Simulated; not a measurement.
# Si4B: what a guessed cell relaxes into

Aim: relax a trial structure of Si4B and see where it ends.

Computed with an electronic-structure code (DFT PBE, scalar-relativistic, plane waves, PAW, unless a step's input says otherwise).

1 further run of the same task is left out (it didn't finish).

**1. The structure to begin with**

The structure is cubic, space group Pm-3m (No. 221). The conventional cell has a = 4.143 Å, b = 4.143 Å, c = 4.143 Å, α = 90.00°, β = 90.00°, γ = 90.00°. Around Si (site symmetry 4/mmm) lie 2 B at 2.07 Å. Si (site symmetry m-3m) is surrounded by 12 Si at 2.93 Å. B (site symmetry m-3m) is surrounded by 6 Si at 2.07 Å.

As a file:

```cif
data_structure
_symmetry_space_group_name_H-M 'Pm-3m'
_symmetry_Int_Tables_number 221
_cell_length_a 4.1429
_cell_length_b 4.1429
_cell_length_c 4.1429
_cell_angle_alpha 90.000
_cell_angle_beta 90.000
_cell_angle_gamma 90.000
_cell_volume 71.10
loop_
_atom_site_label
_atom_site_type_symbol
_atom_site_symmetry_multiplicity
_atom_site_Wyckoff_symbol
_atom_site_fract_x
_atom_site_fract_y
_atom_site_fract_z
_atom_site_occupancy
Si1 Si 3 d 0.50000 0.00000 0.00000 1
Si2 Si 1 b 0.50000 0.50000 0.50000 1
B1 B 1 a 0.00000 0.00000 0.00000 1
```

Recipe of the guess: random cell by space group and Wyckoff sites (Pm-3m, No. 221). Its size is a rough estimate.

**2. Probe: one point on a coarse mesh**

The input, input.yaml:

```yaml
crystal:
  lattice:
    - [4.14285771, 0.0, 0.0]
    - [0.0, 4.14285771, 0.0]
    - [0.0, 0.0, 4.14285771]
  atoms:
    - { symbol: Si, position: [0.5, 0.0, 0.0] }
    - { symbol: Si, position: [0.0, 0.5, 0.0] }
    - { symbol: Si, position: [0.0, 0.0, 0.5] }
    - { symbol: Si, position: [0.5, 0.5, 0.5] }
    - { symbol: B, position: [0.0, 0.0, 0.0] }
basis:
  ecutwfc: 420
kpoints:
  mp_grid: { grid: [4, 4, 4] }
hamiltonian:
  xc: pbe
scf:
  occupations: { method: gaussian, width: 0.1 }
  lower_state_search: "off"
output:
  forces: true
  stress: true
  eigenvalues: true
```

Launch:

```bash
$ dft run input.yaml --threads 1 --pin off --max-ram 2560MiB --backend cpu --events-out ev --progress --plain --runs-dir out
```

The program printed (excerpt; [...] marks lines left out):

```text
Warning: RAYON_NUM_THREADS=1 ignored (pool sized by the plan → 1); use --threads N
[...]
Pseudopotentials: kind: paw
Pseudopotential: Si, paw, valence charge 4, recommended cutoff 420 eV (normal), Si.paw
Pseudopotential: B, paw, valence charge 3, recommended cutoff 420 eV (normal), B.paw
Functional definition: PBE
[...]
Crystal: 5 atoms, lattice volume = 71.105 Å³
Basis set: ecut = 420 eV, 1357 PW (Γ), exchange–correlation on 60×60×60 points (8 copies of the dense FFT grid, shifted against one another)
Bands: 15, of which v1, the nominal top of the filled ones, is band 10 counted from 1 (9 counted from 0)
Symmetry: 48 space group operations
Space group: Pm-3m (ITA 221), of the structure as read, at distance tolerance 4.1e-5 Å
k-points: 10 of 64
[...]
SCF iter   1: F=—  HF=-2695.143374 eV  |F-HF|=—  |Δ(HF+E_count)|=         —  Δρ=6.11e-3  dr2=5.88e-2  ethr=1.77e-3  ⟨swp⟩=6.6  Hψ=930  notcnv=0
[...]
SCF iter   6: F=-2695.127332 eV  HF=-2695.127332 eV  |F-HF|=4.80e-10  |Δ(HF+E_count)|=   1.12e-8  Δρ=2.86e-6  dr2=4.05e-9  ethr=5.26e-10  ⟨swp⟩=8.0  Hψ=715  notcnv=0
[...]
SCF converged after 6 iterations
Free energy (F): -2695.127332 eV
[...]
E sigma→0 (E₀):  -2695.121196 eV
Entropy (-TS):   -0.012271 eV (-2.454 meV/atom)
Fermi energy:    9.230278 eV
[...]
--- Forces (eV/Å), atoms counted from 1 ---
  atom   1  Si    -0.00000000     0.00000000    -0.00000000
  atom   2  Si    -0.00000000     0.00000000     0.00000000
  atom   3  Si    -0.00000000     0.00000000    -0.00000000
  atom   4  Si    -0.00000000     0.00000000    -0.00000000
  atom   5  B     -0.00000000    -0.00000000    -0.00000000
[...]
--- Stress (GPa, compression-positive) ---
        1.202730       0.000000       0.000000
        0.000000       1.202730       0.000000
        0.000000       0.000000       1.202730
  P = ⅓ Tr σ = 1.2027 GPa (12.027 kbar)
--- Band table (eV; the first three rows and the last of 10) ---
  k-point 0: bands = ["-4.7461", "2.6563", "3.0223", "3.0223", "3.0223", "4.3708", "4.3708", "9.2893", "9.2893", "9.2893", "11.5759", "11.7890", "11.7890", "11.7890", "13.3712"]
[...]
```

It took 1.5 s on 1 thread of Intel Xeon at 2.70GHz, shared host; peak memory 0.31 GiB.

Read-out: pressure 1.2 GPa, largest force 0.00 eV/Å, gap on this mesh none (metal). A cheap, loose relaxation comes first.

**3. Rough relaxation on the coarse mesh**

Changes to input.yaml since step 2:

```diff
@@ -24 +24,6 @@
   eigenvalues: true
+relax:
+  adjacent_minimum: "off"
+  f_tol: 0.04
+  max_steps: 70
+  cell: { stress_tol: 0.4 }
```

Launch:

```bash
$ dft run input.yaml --threads 1 --pin off --max-ram 2560MiB --backend cpu --events-out ev --progress --plain --runs-dir out
```

The program printed (excerpt; [...] marks lines left out):

```text
Warning: RAYON_NUM_THREADS=1 ignored (pool sized by the plan → 1); use --threads N
[...]
[... 4 set-up lines as earlier in the session ...]
[...]
Crystal: 5 atoms, lattice volume = 71.105 Å³
Basis set: ecut = 420 eV, 1357 PW (Γ), exchange–correlation on 60×60×60 points (8 copies of the dense FFT grid, shifted against one another)
Bands: 15, of which v1, the nominal top of the filled ones, is band 10 counted from 1 (9 counted from 0)
[... 2 set-up lines as earlier in the session ...]
k-points: 10 of 64
[...]
SCF iter   1: F=—  HF=-2695.143374 eV  |F-HF|=—  |Δ(HF+E_count)|=         —  Δρ=6.11e-3  dr2=5.88e-2  ethr=1.77e-3  ⟨swp⟩=6.6  Hψ=930  notcnv=0
[...]
--- Band table (eV; the first three rows and the last of 10) ---
  k-point 0: bands = ["-4.7814", "2.5657", "2.9626", "2.9626", "2.9626", "4.2615", "4.2615", "9.1837", "9.1837", "9.1837", "11.3971", "11.6649", "11.6649", "11.6649", "13.2815"]
[...]
--- Relaxed structure (2 steps of the walk, 2 accepted, 1 SCFs on fresh bases) ---
  F+E_penalty+E_count = -2695.13022700 eV   max|allowed force component| = 1.972e-31 eV/Å   (the final SCF, on the basis selected at the relaxed cell)
  cell:  # Å, volume = 71.7072 Å³
    - [4.154520068092816, 3.209883240645393e-35, -9.62964972193618e-35]
    - [4.81482486096809e-35, 4.154520068092816, 0.0]
    - [-9.62964972193618e-35, 0.0, 4.154520068092816]
  atoms:
    - { symbol: Si, position: [0.5, 3.1476221434411468e-37, 5.447807555956001e-38] }
    - { symbol: Si, position: [-4.4793084348970335e-37, 0.5, 1.1500927062573446e-37] }
    - { symbol: Si, position: [-1.7554046569190934e-37, 1.4830142791213126e-37, 0.5] }
    - { symbol: Si, position: [0.5, 0.5, 0.5] }
    - { symbol: B, position: [6.053119506617621e-39, 3.2989501311065935e-37, -9.684991210588165e-38] }
```

It took 4.2 s on 1 thread of Intel Xeon at 2.70GHz, shared host; peak memory 0.33 GiB.

Relaxation path:

| step | E - E(step 1) (eV/cell) | largest force component (eV/Å) | pressure (GPa) | volume (Å³) |
| --- | --- | --- | --- | --- |
| 1 | 0.0000 | 0.0000 | 1.20 | 71.11 |
| 2 | -0.0027 | 0.0000 | 0.32 | 71.71 |
| 3 | -0.0029 | 0.0000 | 0.33 | 71.71 |

Step 1 is the start. Step 3 repeats the geometry before it on a plane-wave basis chosen anew for that cell, so its energy need not be comparable with the rows above.

|  | before | after | change |
| --- | --- | --- | --- |
| a (Å) | 4.143 | 4.155 | +0.3 % |
| b (Å) | 4.143 | 4.155 | +0.3 % |
| c (Å) | 4.143 | 4.155 | +0.3 % |
| volume (Å³/atom) | 14.22 | 14.34 | +0.8 % |
| shortest distance (Å) | 2.071 | 2.077 | +0.3 % |
| space group (0.01 Å) | Pm-3m | Pm-3m | same |

Forces and stress were held to the start's 48 operations: a distortion of lower symmetry was not tested.

(Continued in part 2 of 2.)
